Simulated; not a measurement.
# RbNi2: a trial structure relaxed, part 2 of 2

Where does RbNi2 go from the start given, cubic Laves (C15) type (Fd-3m, No. 227)?

DFT PBE, scalar-relativistic, plane waves, PAW. The steps go on from the part before.

## (4) Changed: xc lda, hubbard.sites [{species: Ni, l: d, u_eff: 2.0}], hubbard.double_counting amf, occupations.method tetrahedron_uncorrected, width left out

File input.yaml:

```yaml
crystal:
  lattice:
    - [0.0, 3.936990404, 3.936990404]
    - [3.936990404, 0.0, 3.936990404]
    - [3.936990404, 3.936990404, 0.0]
  atoms:
    - { symbol: Rb, position: [0.0, 0.0, 0.0] }
    - { symbol: Rb, position: [0.25, 0.25, 0.25] }
    - { symbol: Ni, position: [0.625, 0.625, 0.625], spin: 0.62 }
    - { symbol: Ni, position: [0.125, 0.625, 0.625], spin: 0.62 }
    - { symbol: Ni, position: [0.625, 0.625, 0.125], spin: 0.62 }
    - { symbol: Ni, position: [0.625, 0.125, 0.625], spin: 0.62 }
basis:
  ecutwfc: 420
kpoints:
  mp_grid: { grid: [8, 8, 8] }
hamiltonian:
  xc: lda
  hubbard: { sites: [{ species: Ni, l: d, u_eff: 2.0 }], double_counting: amf }
scf:
  occupations: { method: tetrahedron_uncorrected }
output:
  forces: true
  eigenvalues: true
  stress: true
magnetization:
  spin_polarized: true
relax:
  adjacent_minimum: "off"
  f_tol: 0.01
  max_steps: 80
  cell: { stress_tol: 0.05 }
```

Launch:

```
dft run input.yaml --threads 1 --pin off --max-ram 2560MiB --backend cpu --events-out ev --progress --plain --runs-dir out
```

Log:

```text
Warning: relax: with tetrahedron occupations the Hellmann–Feynman forces and the energy need not agree along the walk (scf.occupations.method in the input reference, under Limitations); prefer a smearing scheme for the relaxation and re-run the relaxed geometry with tetrahedron occupations for the final energies/DOS
Warning: RAYON_NUM_THREADS=1 ignored (pool sized by the plan → 1); use --threads N
Rb: projections on atomic orbitals take those of the free atom [Ar 3d10] 4s2 4p6 5s1, of charge +0.00 (hamiltonian.pseudopotentials.projection_atoms); the dataset's partial waves leave at most 2.5e-6 of an orbital's norm unspanned inside its sphere
Ni: projections on atomic orbitals take those of the free atom [Ne] 3s2 3p6 3d8 4s2, of charge +0.00 (hamiltonian.pseudopotentials.projection_atoms); the dataset's partial waves leave at most 1.6e-6 of an orbital's norm unspanned inside its sphere
Engine: dft, x86_64-unknown-linux-gnu
Pseudopotentials: kind: paw
Pseudopotential: Rb, paw, valence charge 9, recommended cutoff 420 eV (normal), Rb.paw
Pseudopotential: Ni, paw, valence charge 18, recommended cutoff 420 eV (normal), Ni.paw
Functional definition: SPW92
  exchange = slater_x
  correlation = pw_c
Crystal: 6 atoms, lattice volume = 122.046 Å³
Basis set: ecut = 420 eV, 2421 PW (Γ)
Bands: 56, of which v1, the nominal top of the filled ones, is band 45 counted from 1 (44 counted from 0)
Symmetry: 48 space group operations
Space group: Fd-3m (ITA 227), of the structure as read, at distance tolerance 5.0e-5 Å
Magnetic group: BNS 227.128 (UNI 1630), of the structure as read, at distance tolerance 5.0e-5 Å
k-points: 29 of 512
Non-local potential: Rb, projectors of the file, l = 0: 3, l = 1: 2, l = 2: 2
Non-local potential: Ni, projectors of the file, l = 0: 3, l = 1: 2, l = 2: 3, l = 3: 1
PAW form: soft (Blöchl's): semilocal exchange-correlation on the pseudo side does not see the compensation charge
PAW frozen core: Rb, regenerated for the run's functional, and the local potential with it (the file was generated under x = pbe(κ = 0.804, μ = 0.2195149727645171), c = pbe(β = 0.06672455060314922))
PAW frozen core: Ni, regenerated for the run's functional, and the local potential with it (the file was generated under x = pbe(κ = 0.804, μ = 0.2195149727645171), c = pbe(β = 0.06672455060314922))
PAW one-centre angular grid: Rb, 110 points (default); XC on 64 Gauss nodes
PAW one-centre angular grid: Ni, 590 points (default); XC on 64 Gauss nodes
Initial density: superposition of atomic densities (chi_scale 0.1, normalization cell, long waves kept (reshape's long-wave potential 0.00 eV rms))
Starting moments: Σ|m| = 2.48 μB on 4 of 6 sites
Initial wavefunctions: pseudopotential atomic-orbital guess
Functional: x = slater, c = lda
iter 1 solved again at ethr=5.58e-4 eV; its pass at ethr=3.10e-3 eV (dr2=5.02e-1 eV) is discarded
SCF iter   1: F=—  HF=-29429.436961 eV  |F-HF|=—  |Δ(HF+E_count)|=         —  Δρ=2.75e-2 (↑1.16e-2 ↓2.75e-2)  dr2=4.92e-1  dr2_m=1.02e-1  M=1.902 μB ∫|m|=2.261 μB  β_m=0.30  ethr=5.58e-4  ⟨swp⟩=2.0  Hψ=16391  notcnv=0
preconditioner: auto → Kerker (q_TF=auto, 2.593 Å⁻¹)  [metal: no gap  n_scr=26 (ndim 8)  ℏωp=24.7 eV  f_vac=0.000]
spin=Collinear: Kerker preconditioning applied to the charge; magnetization (m = ρ↑ − ρ↓) channel mixes plain (no charge-response kernel on spin).
SCF iter   2: F=—  HF=-29429.635525 eV  |F-HF|=—  |Δ(HF+E_count)|=   1.99e-1  Δρ=2.26e-2 (↑1.02e-2 ↓2.26e-2)  dr2=7.63e-1  dr2_m=6.51e-2  M=1.874 μB ∫|m|=2.221 μB  β_m=0.30  ethr=5.47e-4  ⟨swp⟩=2.2  Hψ=4914  notcnv=0
SCF iter   3: F=—  HF=-29429.738921 eV  |F-HF|=—  |Δ(HF+E_count)|=   1.03e-1  Δρ=1.67e-2 (↑7.04e-3 ↓1.67e-2)  dr2=3.56e-1  dr2_m=3.88e-2  M=1.894 μB ∫|m|=2.264 μB  β_m=0.30  ethr=5.47e-4  ⟨swp⟩=2.0  Hψ=4158  notcnv=0  defer=199
SCF iter   4: F=—  HF=-29429.743793 eV  |F-HF|=—  |Δ(HF+E_count)|=   4.87e-3  Δρ=7.35e-3 (↑7.35e-3 ↓4.05e-3)  dr2=6.74e-2  dr2_m=1.71e-2  M=1.896 μB ∫|m|=2.284 μB  β_m=0.30  ethr=3.96e-4  ⟨swp⟩=3.0  Hψ=4975  notcnv=0  defer=216
SCF iter   5: F=—  HF=-29429.780735 eV  |F-HF|=—  |Δ(HF+E_count)|=   3.69e-2  Δρ=5.70e-3 (↑2.57e-3 ↓5.70e-3)  dr2=4.09e-2  dr2_m=1.47e-2  M=1.905 μB ∫|m|=2.307 μB  β_m=1.00  ethr=7.49e-5  ⟨swp⟩=2.1  Hψ=5142  notcnv=0  defer=216
SCF iter   6: F=—  HF=-29429.789970 eV  |F-HF|=—  |Δ(HF+E_count)|=   9.24e-3  Δρ=4.58e-3 (↑2.55e-3 ↓4.58e-3)  dr2=4.31e-2  dr2_m=1.53e-3  M=1.916 μB ∫|m|=2.373 μB  β_m=1.00  ethr=4.55e-5  ⟨swp⟩=3.0  Hψ=5057  notcnv=0  defer=216
SCF iter   7: F=—  HF=-29429.797501 eV  |F-HF|=—  |Δ(HF+E_count)|=   7.53e-3  Δρ=1.52e-3 (↑1.02e-3 ↓1.52e-3)  dr2=4.29e-3  dr2_m=1.35e-4  M=1.916 μB ∫|m|=2.379 μB  β_m=1.00  ethr=4.55e-5  ⟨swp⟩=2.0  Hψ=3972  notcnv=0  defer=216
SCF iter   8: F=—  HF=-29429.801945 eV  |F-HF|=—  |Δ(HF+E_count)|=   4.44e-3  Δρ=1.88e-3 (↑1.69e-3 ↓1.88e-3)  dr2=8.57e-3  dr2_m=7.07e-5  M=1.914 μB ∫|m|=2.375 μB  β_m=0.30  ethr=4.77e-6  ⟨swp⟩=2.0  Hψ=4752  notcnv=0  defer=216
Mixer restart at iter 8: flushing history
spin-set hold released at iteration 8 (site moments contracting): the magnetisation degrees of freedom join the quasi-Newton model from the next iteration; the mixer history was flushed
SCF iter   9: F=—  HF=-29429.808289 eV  |F-HF|=—  |Δ(HF+E_count)|=   6.34e-3  Δρ=9.01e-4 (↑6.01e-4 ↓9.01e-4)  dr2=8.95e-4  dr2_m=1.32e-4  M=1.918 μB ∫|m|=2.381 μB  β_m=0.55  ethr=4.77e-6  ⟨swp⟩=2.0  Hψ=4503  notcnv=0  defer=216
SCF iter  10: F=—  HF=-29429.818035 eV  |F-HF|=—  |Δ(HF+E_count)|=   9.75e-3  Δρ=2.71e-3 (↑2.63e-3 ↓2.71e-3)  dr2=2.22e-2  dr2_m=1.54e-4  M=1.919 μB ∫|m|=2.380 μB  β_m=0.19  ethr=9.95e-7  ⟨swp⟩=2.9  Hψ=6360  notcnv=0  defer=216  recentre
SCF iter  11: F=—  HF=-29429.814065 eV  |F-HF|=—  |Δ(HF+E_count)|=   3.97e-3  Δρ=7.45e-4 (↑1.72e-4 ↓7.45e-4)  dr2=1.44e-4  dr2_m=1.48e-4  M=1.922 μB ∫|m|=2.387 μB  β_m=0.58  ethr=9.95e-7  ⟨swp⟩=3.0  Hψ=6472  notcnv=0  defer=216
SCF iter  12: F=—  HF=-29429.816973 eV  |F-HF|=—  |Δ(HF+E_count)|=   2.91e-3  Δρ=3.39e-4 (↑1.30e-4 ↓3.39e-4)  dr2=9.64e-5  dr2_m=2.65e-5  M=1.927 μB ∫|m|=2.394 μB  β_m=0.79  ethr=1.60e-7  ⟨swp⟩=3.0  Hψ=6457  notcnv=0  defer=219
SCF iter  13: F=—  HF=-29429.817034 eV  |F-HF|=—  |Δ(HF+E_count)|=   6.10e-5  Δρ=2.07e-4 (↑3.23e-5 ↓2.07e-4)  dr2=1.05e-5  dr2_m=1.38e-5  M=1.927 μB ∫|m|=2.393 μB  β_m=0.89  ethr=1.07e-7  ⟨swp⟩=2.0  Hψ=4454  notcnv=0  defer=219
SCF iter  14: F=—  HF=-29429.817116 eV  |F-HF|=—  |Δ(HF+E_count)|=   8.18e-5  Δρ=2.81e-4 (↑1.57e-4 ↓2.81e-4)  dr2=1.37e-4  dr2_m=7.46e-6  M=1.926 μB ∫|m|=2.390 μB  β_m=0.95  ethr=1.16e-8  ⟨swp⟩=2.9  Hψ=6323  notcnv=0  defer=219  recentre
SCF iter  15: F=—  HF=-29429.817127 eV  |F-HF|=—  |Δ(HF+E_count)|=   1.09e-5  Δρ=7.54e-5 (↑7.54e-5 ↓6.35e-5)  dr2=1.58e-5  dr2_m=5.18e-8  M=1.926 μB ∫|m|=2.387 μB  β_m=0.97  ethr=1.16e-8  ⟨swp⟩=3.1  Hψ=6492  notcnv=0  defer=219
SCF iter  16: F=—  HF=-29429.817126 eV  |F-HF|=—  |Δ(HF+E_count)|=   8.78e-7  Δρ=2.82e-5 (↑2.82e-5 ↓2.15e-5)  dr2=2.17e-6  dr2_m=2.81e-8  M=1.926 μB ∫|m|=2.387 μB  β_m=0.99  ethr=1.16e-8  ⟨swp⟩=2.0  Hψ=3567  notcnv=0  defer=219
SCF iter  17: F=-29429.817126 eV  HF=-29429.817126 eV  |F-HF|=5.73e-8  |Δ(HF+E_count)|=   1.42e-7  Δρ=3.27e-6 (↑3.27e-6 ↓1.95e-6)  dr2=5.91e-8  dr2_m=9.03e-10  M=1.926 μB ∫|m|=2.386 μB  ethr=1.11e-10  ⟨swp⟩=3.1  Hψ=12091  notcnv=0
SCF 1 converged in 17 iterations: F = -29429.817126 eV  dr2 = 5.91e-8
relax step   1: F+E_penalty+E_count = -29429.81712577 eV  Δ(F+E_penalty+E_count) = +0.000e0 eV  max|allowed force component| = 8.095e-18 eV/Å  Δτ_max = 0.0000 Å  P = -9.881 GPa  Ω = 122.046 Å³  (17 SCF iters, dr2 threshold 1.00e-7 eV, accepted)
[... 19 lines left out ...]
relax step   2: F+E_penalty+E_count = -29430.64613284 eV  Δ(F+E_penalty+E_count) = -8.290e-1 eV  max|allowed force component| = 3.855e-17 eV/Å  Δτ_max = 0.0000 Å  P = -4.778 GPa  Ω = 105.053 Å³  energy of the carried Pulay correction = +3.552e-3 eV  (10 SCF iters, dr2 threshold 6.00e-7 eV, accepted)
[... 16 lines left out ...]
relax step   3: F+E_penalty+E_count = -29430.72203261 eV  Δ(F+E_penalty+E_count) = -7.590e-2 eV  max|allowed force component| = 8.789e-17 eV/Å  Δτ_max = 0.0000 Å  P = +3.865 GPa  Ω = 92.983 Å³  energy of the carried Pulay correction = +6.417e-3 eV  (9 SCF iters, dr2 threshold 6.00e-7 eV, accepted)
[... 14 lines left out ...]
relax step   4: F+E_penalty+E_count = -29430.77136420 eV  Δ(F+E_penalty+E_count) = -4.933e-2 eV  max|allowed force component| = 8.943e-17 eV/Å  Δτ_max = 0.0000 Å  P = -0.117 GPa  Ω = 97.509 Å³  energy of the carried Pulay correction = +5.306e-3 eV  (8 SCF iters, dr2 threshold 6.00e-7 eV, accepted)
[... 11 lines left out ...]
relax step   5: F+E_penalty+E_count = -29430.77145566 eV  Δ(F+E_penalty+E_count) = -9.146e-5 eV  max|allowed force component| = 7.941e-17 eV/Å  Δτ_max = 0.0000 Å  P = -0.002 GPa  Ω = 97.359 Å³  energy of the carried Pulay correction = +5.342e-3 eV  (6 SCF iters, dr2 threshold 3.41e-8 eV, accepted)
[... 14 lines left out ...]
relax step   6: F+E_penalty+E_count = -29430.76655851 eV  Δ(F+E_penalty+E_count) = +4.897e-3 eV  max|allowed force component| = 8.250e-17 eV/Å  Δτ_max = 0.0000 Å  P = -0.008 GPa  Ω = 97.359 Å³  stress off target by 8.07e-3 GPa  SCF on the basis re-selected at this cell (its energy is not comparable with the rows above)  (9 SCF iters)
basis re-selected at this cell: Δ(F+E_penalty+E_count) = +4.897e-3 eV, ΔP = -0.006 GPa vs the last step (what re-selecting the basis moved, of the pressure what is left beyond the Pulay correction that the steps carried, after the strain that the cell walked since its last selection, with what the two solves' SCF thresholds leave and, on support functions, any second-order correction that the steps lacked; it is no measure of the basis error at this ecutwfc). The dense FFT grid was sized anew with the basis: this SCF ran on 36×36×36 points, the steps before it on 40×40×40, so part of this shift can come from that change (see relax.cell in the input reference). This SCF's stress stands 8.07e-3 GPa from its target on what of the cell is left free (relax.cell.stress_tol is 5.00e-2 GPa) and its largest allowed force component is 8.25e-17 eV/Å (relax.f_tol is 1.00e-2 eV/Å): within both
SCF converged after 9 iterations
Magnetization: 1.9047 μB (45.9523 up, 44.0477 down)
Absolute magnetization: 2.2229 μB (∫|ρ↑−ρ↓|, with the PAW one-centre terms)
Spin contamination: 0.0353 ħ² per cell (⟨S²⟩ above its minimum at these occupations)
Per-site moments (μB) at R_I (Å): [(-0.018668484184049077, 1.2488473435119125), (-0.018668484184049268, 1.2488473435119125), (0.5131543390524298, 1.0650205930221632), (0.5131543390524297, 1.0650205930221635), (0.5131543390524298, 1.0650205930221635), (0.5131543390524296, 1.0650205930221632)]
Free energy (F): -29430.766559 eV
Harris-Foulkes:  -29430.766559 eV  (|F-HF|=3.64e-12)
Internal energy: -29430.766240 eV  (E = F + TS)
E sigma→0 (E₀):  -29430.766559 eV
Entropy (-TS):   -0.000318 eV (-0.053 meV/atom)
Fermi energy:    12.608717 eV
--- Per-component energies (eV) ---
  E_band       = -1475.264673
  E_kinetic    = 1534.465578
  E_local      = -18789.205938  (includes V_loc(G=0)·N_el)
  E_nonlocal   = 2931.555494
  E_hartree    = 7888.780494
  E_xc         = -596.173169
  E_vxc        = -710.356134  (∫ρ·V_xc dr)
  E_hubbard    = -0.293338  (on-site DFT+U / exact-exchange correction)
  E_vhub       = -0.586676  (the Hubbard potential's part of the band-sum identity)
  E_paw        = -11319.534102  (= ΣΔE_a)
  E_vpaw       = -2218.699909  (= ΣTr[D̂ρ^β])
  E_aug_tail   = 0.001622  (compensation charges beyond the density's cutoff)
  E_ewald      = -11082.641880
  E_core_change = 2.279000  (= ΣΔE_core)
  E_smearing   = -0.000318  (= −TS)
  E_closure    = 0.000000  (closes the sum)
  Σ components = -29430.766559   (vs F -29430.766559, Δ=0.00e0)
DFT+U double counting: amf (around mean field; hamiltonian.hubbard.double_counting)
--- Forces (eV/Å), atoms counted from 1 ---
  atom   1  Rb    -0.00000000    -0.00000000    -0.00000000
  atom   2  Rb    -0.00000000     0.00000000     0.00000000
  atom   3  Ni     0.00000000    -0.00000000    -0.00000000
  atom   4  Ni     0.00000000    -0.00000000     0.00000000
  atom   5  Ni     0.00000000    -0.00000000     0.00000000
  atom   6  Ni     0.00000000    -0.00000000     0.00000000
  max |Σ_I F_I| component: 5.55e-17 eV/Å
--- Stress (GPa, compression-positive) ---
       -0.008072       0.000000       0.000000
        0.000000      -0.008072       0.000000
        0.000000      -0.000000      -0.008072
  P = ⅓ Tr σ = -0.0081 GPa (-0.081 kbar)
--- Band table (eV; the first three rows and the last of 58) ---
  k-point 0 ↑: bands = ["-89.2954", "-89.2811", "-89.2811", "-89.2811", "-50.4599", "-50.3538", "-50.3538", "-50.3538", "-50.0022", "-50.0022", "-49.9941", "-49.9941", "-49.9941", "-49.9585", "-49.9585", "-49.9585", "-14.3277", "-13.6692", "1.0193", "1.0193", "1.0193", "2.0686", "2.0686", "2.0686", "6.7787", "9.6530", "9.6530", "9.6530", "9.9196", "10.4276", "10.4276", "11.1711", "11.1711", "11.1711", "11.9032", "11.9032", "11.9032", "11.9480", "11.9480", "11.9480", "11.9657", "11.9657", "12.5272", "12.5272", "12.5272", "13.5167", "14.1479", "14.1479", "15.1765", "15.1765", "15.1765", "16.6099", "16.6099", "16.6099", "22.3329", "22.3831"]
[... 3 lines left out ...]
Occupation matrices written to <dir>
--- Relaxed structure (5 steps of the walk, 5 accepted, 1 SCFs on fresh bases) ---
  F+E_penalty+E_count = -29430.76655851 eV   max|allowed force component| = 8.250e-17 eV/Å   (the final SCF, on the basis selected at the relaxed cell)
  cell:  # Å, volume = 97.3592 Å³
    - [9.044281839593573e-34, 3.651312889354134, 3.6513128893541333]
    - [3.6513128893541333, -1.2738426563442881e-33, 3.6513128893541333]
    - [3.6513128893541333, 3.651312889354134, 2.929838918914965e-34]
  atoms:
    - { symbol: Rb, position: [-1.8629711687164507e-33, 6.343949437570955e-34, 8.64763602004175e-34] }
    - { symbol: Rb, position: [0.25, 0.25, 0.25] }
    - { symbol: Ni, position: [0.6250000000000001, 0.6249999999999999, 0.625] }
    - { symbol: Ni, position: [0.125, 0.625, 0.625] }
    - { symbol: Ni, position: [0.625, 0.625, 0.125] }
    - { symbol: Ni, position: [0.6250000000000001, 0.12499999999999989, 0.625] }
```

Wall time 83 s (1 thread of Intel Xeon 6975P-C (Granite Rapids), shared host); peak memory 0.71 GiB.

| run | ending | energy change | pressure (GPa) | gap (eV) | abs. moment (μB) | force (eV/Å) | cycles | time |
| --- | --- | --- | --- | --- | --- | --- | --- | --- |
| step 3 | converged | - | 0.0 | 0.00 | 2.49 | 0.00 | - | 75 s |
| variant | converged | not comparable | 0.0 | 0.00 | 2.22 | 0.00 | 59 | 83 s |

Total energies don't compare across a change of functional; the absolute moment goes from 2.49 to 2.22 μB and the final volume goes from 111.24 to 97.36 Å³. The Hubbard U and smearing changed too.

## (5) Second relaxation

File input.yaml:

```yaml
crystal:
  lattice:
    - [0.0, 3.8171925396, 3.8171925396]
    - [3.8171925396, 0.0, 3.8171925396]
    - [3.8171925396, 3.8171925396, 0.0]
  atoms:
    - { symbol: Rb, position: [0.0, 0.0, 0.0] }
    - { symbol: Rb, position: [0.25, 0.25, 0.25] }
    - { symbol: Ni, position: [0.625, 0.625, 0.625], spin: 0.6 }
    - { symbol: Ni, position: [0.125, 0.625, 0.625], spin: 0.6 }
    - { symbol: Ni, position: [0.625, 0.625, 0.125], spin: 0.6 }
    - { symbol: Ni, position: [0.625, 0.125, 0.625], spin: 0.6 }
basis:
  ecutwfc: 420
kpoints:
  mp_grid: { grid: [8, 8, 8] }
hamiltonian:
  xc: pbe
scf:
  occupations: { method: gaussian, width: 0.1 }
output:
  forces: true
  stress: true
  eigenvalues: true
  populations: true
magnetization:
  spin_polarized: true
relax:
  adjacent_minimum: "off"
  f_tol: 0.01
  max_steps: 80
  cell: { stress_tol: 0.05 }
```

Launch:

```
dft run input.yaml --threads 1 --pin off --max-ram 2560MiB --backend cpu --events-out ev --progress --plain --runs-dir out
```

Log (excerpt; [...] marks lines left out):

```text
Warning: RAYON_NUM_THREADS=1 ignored (pool sized by the plan → 1); use --threads N
[...]
[... 4 set-up lines as earlier in the session ...]
[...]
Crystal: 6 atoms, lattice volume = 111.240 Å³
Basis set: ecut = 420 eV, 2109 PW (Γ), exchange–correlation on 80×80×80 points (8 copies of the dense FFT grid, shifted against one another)
Bands: 56, of which v1, the nominal top of the filled ones, is band 45 counted from 1 (44 counted from 0)
[... 1 set-up line as earlier in the session ...]
Space group: Fd-3m (ITA 227), of the structure as read, at distance tolerance 4.8e-5 Å
Magnetic group: BNS 227.128 (UNI 1630), of the structure as read, at distance tolerance 4.8e-5 Å
k-points: 29 of 512
[...]
Starting moments: Σ|m| = 2.4 μB on 4 of 6 sites
[...]
  F+E_penalty+E_count = -29889.09462716 eV   max|allowed force component| = 2.698e-17 eV/Å   (the final SCF, on the basis selected at the relaxed cell)
  cell:  # Å, volume = 111.2403 Å³
    - [0.0, 3.8171925396, 3.8171925396]
    - [3.8171925396, 0.0, 3.8171925396]
    - [3.8171925396, 3.8171925396, 0.0]
  atoms:
    - { symbol: Rb, position: [0.0, 0.0, 0.0] }
    - { symbol: Rb, position: [0.24999999999999997, 0.24999999999999997, 0.24999999999999997] }
    - { symbol: Ni, position: [0.6249999999999999, 0.6249999999999999, 0.6249999999999999] }
    - { symbol: Ni, position: [0.125, 0.6249999999999999, 0.6249999999999998] }
    - { symbol: Ni, position: [0.6249999999999999, 0.6249999999999999, 0.125] }
    - { symbol: Ni, position: [0.6249999999999999, 0.125, 0.6249999999999998] }
--- Löwdin populations: 6 sites ---
  site symbol       q [e]    m [muB]
     0     Rb      8.3905    -0.0305
     1     Rb      8.3905    -0.0305
     2     Ni     18.0371     0.5215
     3     Ni     18.0371     0.5215
     4     Ni     18.0371     0.5215
     5     Ni     18.0371     0.5215
  spilling = 0.011894 (of n_electrons = 90.000000)
```

Run time: 30 s. Hardware: 1 thread of Intel Xeon 6975P-C (Granite Rapids), shared host; peak memory 0.64 GiB.

Step by step:

```
step  E - E(step 1) (eV/cell)  largest force component (eV/Å)  pressure (GPa)  volume (Å³)
   1                   0.0000                          0.0000            0.01       111.24
   2                   0.0000                          0.0000            0.01       111.24
```

Step 1 is the start. Step 2 repeats the geometry before it on a plane-wave basis chosen anew for that cell, so its energy need not be comparable with the rows above.

Lengths and angles in the start's conventional setting:

|  | before | after | change |
| --- | --- | --- | --- |
| a (Å) | 7.634 | 7.634 | 0.0 % |
| b (Å) | 7.634 | 7.634 | 0.0 % |
| c (Å) | 7.634 | 7.634 | 0.0 % |
| volume (Å³/atom) | 18.54 | 18.54 | 0.0 % |
| shortest distance (Å) | 2.699 | 2.699 | 0.0 % |
| space group (0.01 Å) | Fd-3m | Fd-3m | same |

Forces and stress were held to the start's 48 operations: a distortion of lower symmetry was not tested.

Per atom:

```csv
atom,moment in the atom's sphere (μB),Löwdin electrons
Rb1,-0.03,8.39
Rb2,-0.03,8.39
Ni3,0.54,18.04
Ni4,0.54,18.04
Ni5,0.54,18.04
Ni6,0.54,18.04
```

The Löwdin counts miss 1.07 of the 90 electrons, which the atomic orbitals do not span, so they are no charges.

## (6) Results

What follows sums up all 2 parts. Changes of volume or cell count from the first structure of part 1.

Formation energies count from the elements, computed with the same settings in runs not shown here.

```
                          quantity                                                                      value
               cell (conventional)  a = 7.634 Å, b = 7.634 Å, c = 7.634 Å, α = 90.00°, β = 90.00°, γ = 90.00°
                       space group                                                            Fd-3m (No. 227)
                            volume                                                              18.54 Å³/atom
                   gap on the mesh                                                               none (metal)
formation energy from the elements                                                             +0.751 eV/atom
                    largest moment                                                                    0.54 μB
```

**Reading.** The space group stayed Fd-3m, and from the first guess the volume went from 20.34 to 18.54 Å³/atom. The formation energy of +0.75 eV/atom is positive, so the elements lie lower than this structure; another structure of the compound can lie lower.
